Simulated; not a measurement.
# PtS2 (1T monolayer type, one sheet): Wannier functions and tight-binding models, part 2 of 4

Aim: build maximally localised Wannier functions for PtS2 (1T monolayer type, one sheet) from several sets of trial orbitals, and check spreads and centres, and how well the models interpolate the bands. The runs, in order: PBE, anion s p, 6×6×1; PBE, anion s p, 12×12×1; PBE, anion p, 6×6×1; PBE, metal d and anion p, 6×6×1; PBE, metal d and anion p, disentangled, 6×6×1; PBE, metal d, 6×6×1; r2SCAN, anion s p, 6×6×1; r2SCAN, metal d and anion p, disentangled, 6×6×1; r2SCAN, anion p, 6×6×1; PBE with spin-orbit coupling, anion s p, 6×6×1 (level, trial orbitals, Wannier mesh).

Plane waves, PAW; one sheet in a cell with vacuum, so ε is a mean over the cell's height; no spin-orbit coupling unless a run is so named. The steps go on from the part before.

## (4) PBE, anion p, 6×6×1

File input.yaml:

```yaml
crystal:
  lattice:
    - [3.5380032266, 0.0, 0.0]
    - [-1.7690016133, 3.0640006729, 0.0]
    - [0.0, 0.0, 29.6849614792]
  atoms:
    - { symbol: Pt, position: [0.0, 0.0, 0.3031838194] }
    - { symbol: S, position: [0.3333333333, 0.6666666667, 0.3449445073] }
    - { symbol: S, position: [0.6666666667, 0.3333333333, 0.2614231315] }
  periodic: [true, true, false]
kpoints:
  mp_grid: { grid: [6, 6, 1] }
  band_path:
    path:
      - [0, 0, 0]
      - [0.5, 0, 0]
      - [0.3333333333333, 0.3333333333333, 0]
      - [0, 0, 0]
    npoints: 10
hamiltonian:
  xc: pbe
scf:
  occupations: { method: fixed }
  n_extra_bands: 6
output:
  forces: false
  stress: false
  eigenvalues: true
  wannier:
    kmesh: [6, 6, 1]
    projections: [{ species: S, l: p, shell: 3 }]
    minimise: true
    write_hr: true
    conv_tol: 1.0e-08
    max_iter: 3000
  write_density: true
  write_potential: true
  elf: true
  volumetric_format: npy
```

Output:

```text
scf.n_extra_bands = 6 over 15 filled bands (N_el = 30.0): the run solves 21 bands
Engine: dft, x86_64-unknown-linux-gnu
Pseudopotentials: kind: paw
Pseudopotential: Pt, paw, valence charge 18, recommended cutoff 420 eV (normal), Pt.paw
Pseudopotential: S, paw, valence charge 6, recommended cutoff 420 eV (normal), S.paw
Functional definition: PBE
  parameter kappa = 0.804
  parameter beta = 0.06672455060314922
  exchange = pbe_x(kappa = kappa, mu = beta*pi^2/3)
  correlation = pbe_c(beta = beta)
Crystal: 3 atoms, lattice volume = 321.798 Å³
Basis set: ecut = 420 eV, 6249 PW (Γ)
Bands: 21, of which v1, the nominal top of the filled ones, is band 15 counted from 1 (14 counted from 0)
Symmetry: 12 space group operations
Space group: P-3m1 (ITA 164), of the structure as read, at distance tolerance 6.9e-5 Å
k-points: 7 of 36
Non-local potential: Pt, projectors of the file, l = 0: 3, l = 1: 2, l = 2: 2, l = 3: 1
Non-local potential: S, projectors of the file, l = 0: 2, l = 1: 2, l = 2: 2
PAW form: soft (Blöchl's): semilocal exchange-correlation on the pseudo side does not see the compensation charge
PAW one-centre angular grid: Pt, 590 points (default); XC on 64 Gauss nodes
PAW one-centre angular grid: S, 110 points (default); XC on 64 Gauss nodes
Initial density: superposition of atomic densities (neutral atoms: chi_scale 0, normalization atom), corrected by the library's trained network
Initial wavefunctions: pseudopotential atomic-orbital guess
Functional: x = pbe(κ = 0.804, μ = 0.2195149727645171), c = pbe(β = 0.06672455060314922)
SCF iter   1: F=—  HF=-14328.242703 eV  |F-HF|=—  |Δ(HF+E_count)|=         —  Δρ=1.17e-3  dr2=3.64e-3  ethr=1.77e-3  ⟨swp⟩=7.7  Hψ=891  notcnv=0  defer=27
preconditioner: auto → none  [insulator: Δε(μ)=2.093 eV  Ē_g=10.562 eV  n_scr=16 (ndim 8)  ℏωp=9.7 eV  f_vac=0.788  ε∞_Penn≈1.8]
SCF iter   2: F=—  HF=-14328.243916 eV  |F-HF|=—  |Δ(HF+E_count)|=   1.21e-3  Δρ=7.94e-4  dr2=2.40e-3  ethr=1.21e-5  ⟨swp⟩=4.6  Hψ=459  notcnv=0  defer=28
SCF iter   3: F=—  HF=-14328.243933 eV  |F-HF|=—  |Δ(HF+E_count)|=   1.68e-5  Δρ=4.81e-4  dr2=1.08e-3  ethr=7.99e-6  ⟨swp⟩=3.0  Hψ=241  notcnv=0  defer=28
SCF iter   4: F=—  HF=-14328.243930 eV  |F-HF|=—  |Δ(HF+E_count)|=   2.44e-6  Δρ=1.98e-4  dr2=1.27e-4  ethr=3.60e-6  ⟨swp⟩=2.4  Hψ=199  notcnv=0  defer=28
SCF iter   5: F=—  HF=-14328.243951 eV  |F-HF|=—  |Δ(HF+E_count)|=   2.06e-5  Δρ=4.21e-5  dr2=2.69e-6  ethr=4.23e-7  ⟨swp⟩=3.0  Hψ=271  notcnv=0  defer=28
SCF iter   6: F=—  HF=-14328.244153 eV  |F-HF|=—  |Δ(HF+E_count)|=   2.02e-4  Δρ=8.64e-6  dr2=1.32e-7  ethr=8.96e-9  ⟨swp⟩=3.4  Hψ=312  notcnv=0  defer=28
SCF iter   7: F=-14328.244154 eV  HF=-14328.244154 eV  |F-HF|=4.91e-10  |Δ(HF+E_count)|=   2.76e-7  Δρ=8.24e-7  dr2=1.50e-9  ethr=3.33e-10  ⟨swp⟩=21.0  Hψ=1123  notcnv=0
SCF 1 converged in 7 iterations: F = -14328.244154 eV  dr2 = 1.50e-9
NSCF: frozen V_eff on 31 k-points, pencils in batches of 32, up to order 96
NSCF: frozen V_eff on 10 k-points, pencils in batches of 32, up to order 84
the Wannier pass solved 10 of the 36 points of its mesh, and has the states at the others by symmetry: states obtained by the crystal's operations at points that were solved too leave a residual of 2.04e-13 eV (read by the count's bands and the next), within 6.67e-6 eV
NSCF: frozen V_eff on 10 k-points, pencils in batches of 32, up to order 100
the Wannier pass solved 10 of the 36 points of its mesh, and has the states at the others by symmetry: states obtained by the crystal's operations at points that were solved too leave a residual of 4.28e-13 eV (read by the count's bands and the next), within 6.67e-6 eV
WARN: The output density's exchange-correlation potential varies sharply where the density is thin. Do not read a vacuum level from v_tot or v_xc, or from such a field of the output density. On a cell that repeats whose density bears no net charge and no dipole along the vacuum's axis use v_es (v_loc + v_h of the components); under efield.dipole_correction with no amplitude use v_es + v_field, which holds any external_charges[].barrier, or the levels of the report's work_function block, which leave it out; under a non-zero efield.amplitude the vacuum is tilted and has no level; on a cell that repeats and bears such a dipole with no correction it is tilted too, and efield.dipole_correction with no amplitude gives each side of its ramp a level where efield: is served; in a cell that repeats whose density bears a net charge (total_charge, or a fill off its count) it is curved and has none; of a slab under crystal.periodic whose density bears no net charge use v_es, which has a level on each side, short of where the two are joined; of another it falls or rises all the way out and has none; of a slab beside external_charges read slab_vacuum_level instead, which it has where they leave it neutral. The grid or the basis barely resolves most such structure, and the values can differ between equally converged runs; as a rule a tighter scf.convergence.dr2_threshold does not remove it. Where the density itself ripples (under the LDA too) a higher basis.ecutwfc lessens it. The files hold the spikes' plane waves up to the density's cutoff. Files: v_tot_of_output_density and the like, and their columns of v_z.tsv (output.write_potential); v_xc_of_output_density and the like, and their columns of v_comp_z.tsv (output.write_potential_components). Measured: with its Gaussian average of σ = 0.25 Å subtracted twice, the exchange-correlation potential is over 0.1 eV at 1416 of the grid points where the equally averaged density (valence and model cores) is under 1e-3 e/Å³, and 1.24 eV at the most among them, at an averaged density of 5.4e-4 e/Å³. The input density's (outcome.potential() and, of a run that writes arrays, v_tot and v_xc) is over 0.1 eV, so measured, at 1416 points of its own thin density, 1.24 eV at the most. See output.write_potential in the manual, Limitations
SCF converged after 7 iterations
Free energy (F): -14328.244154 eV
Harris-Foulkes:  -14328.244154 eV  (|F-HF|=4.91e-10)
Internal energy: -14328.244154 eV  (E = F + TS)
E sigma→0 (E₀):  -14328.244154 eV
Fermi energy:    -6.360502 eV
--- Per-component energies (eV) ---
  E_band       = -808.098116
  E_kinetic    = 849.889754
  E_local      = -50138.362437  (includes V_loc(G=0)·N_el)
  E_nonlocal   = 255.106025
  E_hartree    = 24500.116747
  E_xc         = -455.706670
  E_vxc        = -477.313585  (∫ρ·V_xc dr)
  E_paw        = -10653.864214  (= ΣΔE_a)
  E_vpaw       = -297.646918  (= ΣTr[D̂ρ^β])
  E_aug_tail   = 0.000193  (compensation charges beyond the density's cutoff)
  E_ewald      = 21314.576449
  E_smearing   = -0.000000  (= −TS)
  E_closure    = -0.000000  (closes the sum)
  Σ components = -14328.244154   (vs F -14328.244154, Δ=0.00e0)
--- Band table (eV; the first three rows and the last of 7) ---
  k-point 0: bands = ["-104.8868", "-59.1082", "-59.1082", "-59.0239", "-20.4333", "-18.1951", "-11.9292", "-11.9292", "-11.6335", "-9.2506", "-9.2506", "-7.1700", "-7.0637", "-6.5939", "-6.5939", "-3.0889", "-3.0889", "-0.9063 (-0.9065°)", "-0.5658 (-0.5668°)", "-0.1086", "0.2781"]
  k-point 1: bands = ["-104.8867", "-59.1138", "-59.1096", "-59.0231", "-20.0898", "-18.2696", "-11.8864", "-11.7280", "-11.3206", "-9.8298", "-9.4679", "-8.0846", "-6.6560", "-6.5250", "-6.3685", "-4.2710", "-3.4296", "-0.2233 (-0.2241°)", "-0.0382 (-0.0406°)", "0.6229", "0.8240"]
  k-point 2: bands = ["-104.8865", "-59.1250", "-59.1125", "-59.0217", "-19.2685", "-18.4087", "-12.0049", "-11.4221", "-11.0765", "-10.3539", "-9.3901", "-8.4755", "-7.5323", "-7.1691", "-6.7916", "-4.1414", "-3.4698", "-0.6096", "1.0173 (1.0170°)", "1.2119", "1.5176"]
  k-point 6: bands = ["-104.8864", "-59.1240", "-59.1240", "-59.0206", "-18.4884", "-18.4884", "-11.7432", "-11.5536", "-11.5536", "-9.8148", "-9.8148", "-8.8283", "-8.6583", "-7.0485", "-7.0485", "-4.1653", "-4.1653", "0.5439", "2.6139", "2.6139", "3.0821"]
  ° read free of the cell's end (the report's vacuum.weakly_bound_levels)
Wannier search: line search 1 of at most 3000: gauge-dependent spread (as the search counts it) 0.2512752 Å², largest recent change 2.3e-2 Å² and fall left 4.4e-6 Å² against conv_tol 1.0e-8 Å², 0 stops escaped
```

Run time: 35 s. Hardware: 1 × NVIDIA H100 80GB HBM3 with 2 threads of AMD EPYC 7R13 (Zen 3), shared host; peak host memory 1.3 GiB.

wannier.win, as written (k points left out):

```
! dft wannier90 interface
! projections by site (counted from 0) and shell: 1 3P, 2 3P
! states of the run's bands (counted from 1): combinations of 7-17
! their least projectability: 0.6761
num_bands = 6
num_wann  = 6
num_iter  = 2000
conv_tol = 1e-8
conv_window = 5
guiding_centres = true
write_hr = true

begin unit_cell_cart
Ang
  3.5380032265960097  0.0  0.0
  -1.7690016132980049  3.064000672903456  0.0
  0.0  0.0  29.6849614792
end unit_cell_cart

begin atoms_frac
Pt  0.0  0.0  0.3031838194
S  0.3333333333333333  0.6666666666666666  0.3449445073
S  0.6666666666666666  0.3333333333333333  0.2614231315
end atoms_frac

mp_grid = 6 6 1
```

wannier.win names the bands that the functions span: combinations of 7-17 (counted from 1; 15 are filled). Combinations are drawn from entangled bands, so such a model needn't follow any one band.

The head of wannier.spreads.toml:

```toml
omega_i_ang2 = 14.124652478332962
omega_d_ang2 = 0.020729675875046812
omega_od_ang2 = 0.2305277216172636
omega_total_ang2 = 14.375909875825272
least_projectability = 0.6760650345276327
b_vectors_match_mmn = true
n_iter = 25
converged = true
rejected_fitted_steps = 0
```

The functions (centres in Å, on-site energies from the top of the filled bands):

| n | x | y | z | spread (Å²) | on-site (eV) | nearest atoms | distance (Å) |
| --- | --- | --- | --- | --- | --- | --- | --- |
| 1 | 0.000 | 2.043 | 10.289 | 2.248 | -2.022 | S2 | 0.05 |
| 2 | -0.038 | 2.087 | 10.094 | 2.470 | -2.568 | S2 | 0.16 |
| 3 | 0.036 | 1.998 | 10.094 | 2.470 | -2.568 | S2 | 0.16 |
| 4 | 1.769 | 1.021 | 7.711 | 2.248 | -2.022 | S3 | 0.05 |
| 5 | 1.731 | 0.977 | 7.906 | 2.470 | -2.568 | S3 | 0.16 |
| 6 | 1.805 | 1.066 | 7.906 | 2.470 | -2.568 | S3 | 0.16 |

The largest hoppings ⟨m, 0|H|n, R⟩, one of each Hermitian pair (signs follow the phases of the functions):

| m | n | R | distance (Å) | t (eV) |
| --- | --- | --- | --- | --- |
| 3 | 3 | 1 1 0 | 3.54 | 0.721 |
| 6 | 6 | 0 1 0 | 3.54 | 0.721 |
| 5 | 5 | 1 0 0 | 3.54 | 0.658 |
| 2 | 2 | 1 0 0 | 3.54 | 0.658 |
| 2 | 4 | 0 0 0 | 3.18 | -0.615 |
| 5 | 1 | 1 0 0 | 3.18 | 0.615 |
| 1 | 6 | 0 1 0 | 3.17 | -0.589 |
| 3 | 4 | 0 1 0 | 3.17 | -0.589 |

Interpolated bands at the corners of the path, eV from the top of the filled bands:

| point | e1 | e2 | e3 | e4 | e5 | e6 |
| --- | --- | --- | --- | --- | --- | --- |
| Γ | -4.81 | -0.70 | -0.68 | -0.68 | -0.23 | -0.23 |
| M | -6.36 | -3.83 | -1.97 | -1.42 | -0.67 | -0.45 |
| K | -5.38 | -4.41 | -4.41 | -2.30 | -0.96 | -0.96 |
| Γ | -4.81 | -0.70 | -0.68 | -0.68 | -0.23 | -0.23 |

Along the path each interpolated band stays within 0.82, 0.81, 0.79, 0.76, 0.76, 0.98 eV of the nearest computed level, from the lowest band up.

## (5) PBE, metal d and anion p, 6×6×1

Edit input.yaml of step 4 so:

```diff
@@ -30,3 +30,3 @@
     kmesh: [6, 6, 1]
-    projections: [{ species: S, l: p, shell: 3 }]
+    projections: [{ species: Pt, l: d, shell: 5 }, { species: S, l: p, shell: 3 }]
     minimise: true
@@ -35,5 +35 @@
     max_iter: 3000
-  write_density: true
-  write_potential: true
-  elf: true
-  volumetric_format: npy
```

Output:

```text
scf.n_extra_bands = 6 over 15 filled bands (N_el = 30.0): the run solves 21 bands
[... 9 set-up lines as earlier in the session ...]
Crystal: 3 atoms, lattice volume = 321.798 Å³
Basis set: ecut = 420 eV, 6249 PW (Γ)
Bands: 21, of which v1, the nominal top of the filled ones, is band 15 counted from 1 (14 counted from 0)
[... 2 set-up lines as earlier in the session ...]
k-points: 7 of 36
[... 8 set-up lines as earlier in the session ...]
SCF iter   1: F=—  HF=-14328.242703 eV  |F-HF|=—  |Δ(HF+E_count)|=         —  Δρ=1.17e-3  dr2=3.64e-3  ethr=1.77e-3  ⟨swp⟩=7.7  Hψ=891  notcnv=0  defer=27
preconditioner: auto → none  [insulator: Δε(μ)=2.093 eV  Ē_g=10.562 eV  n_scr=16 (ndim 8)  ℏωp=9.7 eV  f_vac=0.788  ε∞_Penn≈1.8]
SCF iter   2: F=—  HF=-14328.243916 eV  |F-HF|=—  |Δ(HF+E_count)|=   1.21e-3  Δρ=7.94e-4  dr2=2.40e-3  ethr=1.21e-5  ⟨swp⟩=4.6  Hψ=459  notcnv=0  defer=28
SCF iter   3: F=—  HF=-14328.243933 eV  |F-HF|=—  |Δ(HF+E_count)|=   1.68e-5  Δρ=4.81e-4  dr2=1.08e-3  ethr=7.99e-6  ⟨swp⟩=3.0  Hψ=241  notcnv=0  defer=28
SCF iter   4: F=—  HF=-14328.243930 eV  |F-HF|=—  |Δ(HF+E_count)|=   2.44e-6  Δρ=1.98e-4  dr2=1.27e-4  ethr=3.60e-6  ⟨swp⟩=2.4  Hψ=199  notcnv=0  defer=28
SCF iter   5: F=—  HF=-14328.243951 eV  |F-HF|=—  |Δ(HF+E_count)|=   2.06e-5  Δρ=4.21e-5  dr2=2.69e-6  ethr=4.23e-7  ⟨swp⟩=3.0  Hψ=271  notcnv=0  defer=28
SCF iter   6: F=—  HF=-14328.244153 eV  |F-HF|=—  |Δ(HF+E_count)|=   2.02e-4  Δρ=8.64e-6  dr2=1.32e-7  ethr=8.96e-9  ⟨swp⟩=3.4  Hψ=312  notcnv=0  defer=28
SCF iter   7: F=-14328.244154 eV  HF=-14328.244154 eV  |F-HF|=4.91e-10  |Δ(HF+E_count)|=   2.76e-7  Δρ=8.24e-7  dr2=1.50e-9  ethr=3.33e-10  ⟨swp⟩=21.0  Hψ=1123  notcnv=0
SCF 1 converged in 7 iterations: F = -14328.244154 eV  dr2 = 1.50e-9
NSCF: frozen V_eff on 31 k-points, pencils in batches of 32, up to order 96
NSCF: frozen V_eff on 10 k-points, pencils in batches of 32, up to order 84
the Wannier pass solved 10 of the 36 points of its mesh, and has the states at the others by symmetry: states obtained by the crystal's operations at points that were solved too leave a residual of 2.04e-13 eV (read by the count's bands and the next), within 6.67e-6 eV
NSCF: frozen V_eff on 10 k-points, pencils in batches of 32, up to order 120
the Wannier pass solved 10 of the 36 points of its mesh, and has the states at the others by symmetry: states obtained by the crystal's operations at points that were solved too leave a residual of 5.33e-13 eV (read by the count's bands and the next), within 6.67e-6 eV
SCF converged after 7 iterations
Free energy (F): -14328.244154 eV
Harris-Foulkes:  -14328.244154 eV  (|F-HF|=4.91e-10)
Internal energy: -14328.244154 eV  (E = F + TS)
E sigma→0 (E₀):  -14328.244154 eV
Fermi energy:    -6.360502 eV
--- Per-component energies (eV) ---
  E_band       = -808.098116
  E_kinetic    = 849.889754
  E_local      = -50138.362437  (includes V_loc(G=0)·N_el)
  E_nonlocal   = 255.106025
  E_hartree    = 24500.116747
  E_xc         = -455.706670
  E_vxc        = -477.313585  (∫ρ·V_xc dr)
  E_paw        = -10653.864214  (= ΣΔE_a)
  E_vpaw       = -297.646918  (= ΣTr[D̂ρ^β])
  E_aug_tail   = 0.000193  (compensation charges beyond the density's cutoff)
  E_ewald      = 21314.576449
  E_smearing   = -0.000000  (= −TS)
  E_closure    = -0.000000  (closes the sum)
  Σ components = -14328.244154   (vs F -14328.244154, Δ=0.00e0)
--- Band table (eV; the first three rows and the last of 7) ---
  k-point 0: bands = ["-104.8868", "-59.1082", "-59.1082", "-59.0239", "-20.4333", "-18.1951", "-11.9292", "-11.9292", "-11.6335", "-9.2506", "-9.2506", "-7.1700", "-7.0637", "-6.5939", "-6.5939", "-3.0889", "-3.0889", "-0.9063 (-0.9065°)", "-0.5658 (-0.5668°)", "-0.1086", "0.2781"]
  k-point 1: bands = ["-104.8867", "-59.1138", "-59.1096", "-59.0231", "-20.0898", "-18.2696", "-11.8864", "-11.7280", "-11.3206", "-9.8298", "-9.4679", "-8.0846", "-6.6560", "-6.5250", "-6.3685", "-4.2710", "-3.4296", "-0.2233 (-0.2241°)", "-0.0382 (-0.0406°)", "0.6229", "0.8240"]
  k-point 2: bands = ["-104.8865", "-59.1250", "-59.1125", "-59.0217", "-19.2685", "-18.4087", "-12.0049", "-11.4221", "-11.0765", "-10.3539", "-9.3901", "-8.4755", "-7.5323", "-7.1691", "-6.7916", "-4.1414", "-3.4698", "-0.6096", "1.0173 (1.0170°)", "1.2119", "1.5176"]
  k-point 6: bands = ["-104.8864", "-59.1240", "-59.1240", "-59.0206", "-18.4884", "-18.4884", "-11.7432", "-11.5536", "-11.5536", "-9.8148", "-9.8148", "-8.8283", "-8.6583", "-7.0485", "-7.0485", "-4.1653", "-4.1653", "0.5439", "2.6139", "2.6139", "3.0821"]
  ° read free of the cell's end (the report's vacuum.weakly_bound_levels)
Wannier search: line search 1 of at most 3000: gauge-dependent spread (as the search counts it) 0.8285354 Å², largest recent change 2.1e-1 Å² and fall left 5.9e-5 Å² against conv_tol 1.0e-8 Å², 0 stops escaped
Wannier search: line search 100 of at most 3000: gauge-dependent spread (as the search counts it) 0.8267811 Å², largest recent change 7.6e-8 Å² and fall left 3.2e-9 Å² against conv_tol 1.0e-8 Å², 4 stops escaped
WARN: <dir> 92 periodic images of 92 elements of H(R) lie 4.88e-4 to 1.95e-3 Å beyond their element's nearest image, near the 9.77e-4 Å window within which an element is shared among its images; whether they share it moves the interpolated H(k) by 3.8e-3 eV (Frobenius norm, root mean square over the Brillouin zone); at the model's own mesh points H(k) does not change
```

It took 47 s on 1 × NVIDIA H100 80GB HBM3 with 2 threads of AMD EPYC 7R13 (Zen 3), shared host; peak host memory 1.2 GiB.

wannier.win, as written (k points left out):

```
! dft wannier90 interface
! projections by site (counted from 0) and shell: 0 5D, 1 3P, 2 3P
! states of the run's bands (counted from 1): 7-17
! their least projectability: 0.5592
num_bands = 11
num_wann  = 11
num_iter  = 2000
conv_tol = 1e-8
conv_window = 5
guiding_centres = true
write_hr = true

begin unit_cell_cart
Ang
  3.5380032265960097  0.0  0.0
  -1.7690016132980049  3.064000672903456  0.0
  0.0  0.0  29.6849614792
end unit_cell_cart

begin atoms_frac
Pt  0.0  0.0  0.3031838194
S  0.3333333333333333  0.6666666666666666  0.3449445073
S  0.6666666666666666  0.3333333333333333  0.2614231315
end atoms_frac

mp_grid = 6 6 1
```

wannier.win names the bands that the functions span: 7-17 (counted from 1; 15 are filled).

The head of wannier.spreads.toml:

```toml
omega_i_ang2 = 15.670857602397959
omega_d_ang2 = 0.007107254632325213
omega_od_ang2 = 0.8196735219020796
omega_total_ang2 = 16.497638378932365
least_projectability = 0.5591816443529065
b_vectors_match_mmn = true
n_iter = 116
converged = true
rejected_fitted_steps = 3
```

The functions (centres in Å, on-site energies from the top of the filled bands):

| n | x | y | z | spread (Å²) | on-site (eV) | nearest atoms | distance (Å) |
| --- | --- | --- | --- | --- | --- | --- | --- |
| 1 | 0.000 | 0.000 | 9.000 | 1.031 | -2.609 | Pt1 | 0.00 |
| 2 | 0.000 | 0.000 | 9.000 | 1.038 | -2.558 | Pt1 | 0.00 |
| 3 | 0.000 | 0.000 | 9.000 | 1.038 | -2.555 | Pt1 | 0.00 |
| 4 | 0.000 | 0.000 | 9.000 | 1.449 | -1.452 | Pt1 | 0.00 |
| 5 | 0.000 | 0.000 | 9.000 | 1.449 | -1.451 | Pt1 | 0.00 |
| 6 | 0.001 | 2.044 | 10.336 | 1.650 | -1.515 | S2 | 0.10 |
| 7 | -0.018 | 2.095 | 10.134 | 1.798 | -2.106 | S2 | 0.12 |
| 8 | 0.016 | 1.988 | 10.134 | 1.798 | -2.105 | S2 | 0.12 |
| 9 | 1.770 | 1.022 | 7.664 | 1.650 | -1.515 | S3 | 0.10 |
| 10 | 1.724 | 0.986 | 7.866 | 1.798 | -2.104 | S3 | 0.12 |
| 11 | 1.812 | 1.056 | 7.866 | 1.798 | -2.106 | S3 | 0.12 |

The largest hoppings ⟨m, 0|H|n, R⟩, one of each Hermitian pair (signs follow the phases of the functions):

| m | n | R | distance (Å) | t (eV) |
| --- | --- | --- | --- | --- |
| 5 | 10 | 0 0 0 | 2.29 | 1.539 |
| 4 | 8 | 0 0 0 | 2.29 | -1.523 |
| 11 | 4 | 1 1 0 | 2.31 | 1.432 |
| 7 | 5 | 1 1 0 | 2.33 | -1.261 |
| 7 | 5 | 0 1 0 | 2.30 | -1.151 |
| 11 | 4 | 1 0 0 | 2.32 | 1.045 |
| 7 | 4 | 0 1 0 | 2.30 | 1.019 |
| 4 | 6 | 0 0 0 | 2.44 | -1.005 |

Interpolated bands at the corners of the path, eV from the top of the filled bands (the lowest 3 left out):

| point | e4 | e5 | e6 | e7 | e8 | e9 | e10 | e11 |
| --- | --- | --- | --- | --- | --- | --- | --- | --- |
| Γ | -2.89 | -2.89 | -0.81 | -0.70 | -0.23 | -0.23 | 3.27 | 3.27 |
| M | -3.83 | -2.16 | -2.12 | -1.97 | -1.67 | -1.42 | 2.91 | 3.04 |
| K | -3.46 | -3.46 | -2.47 | -2.30 | -0.69 | -0.69 | 2.19 | 2.19 |
| Γ | -2.89 | -2.89 | -0.81 | -0.70 | -0.23 | -0.23 | 3.27 | 3.27 |

Along the path each interpolated band stays within 0.01, 0.00, 0.00, 0.01, 0.00, 0.01, 0.01, 0.01, 0.01, 0.04, 0.03 eV of the nearest computed level, from the lowest band up.

(Part 2 of 4 ends here.)
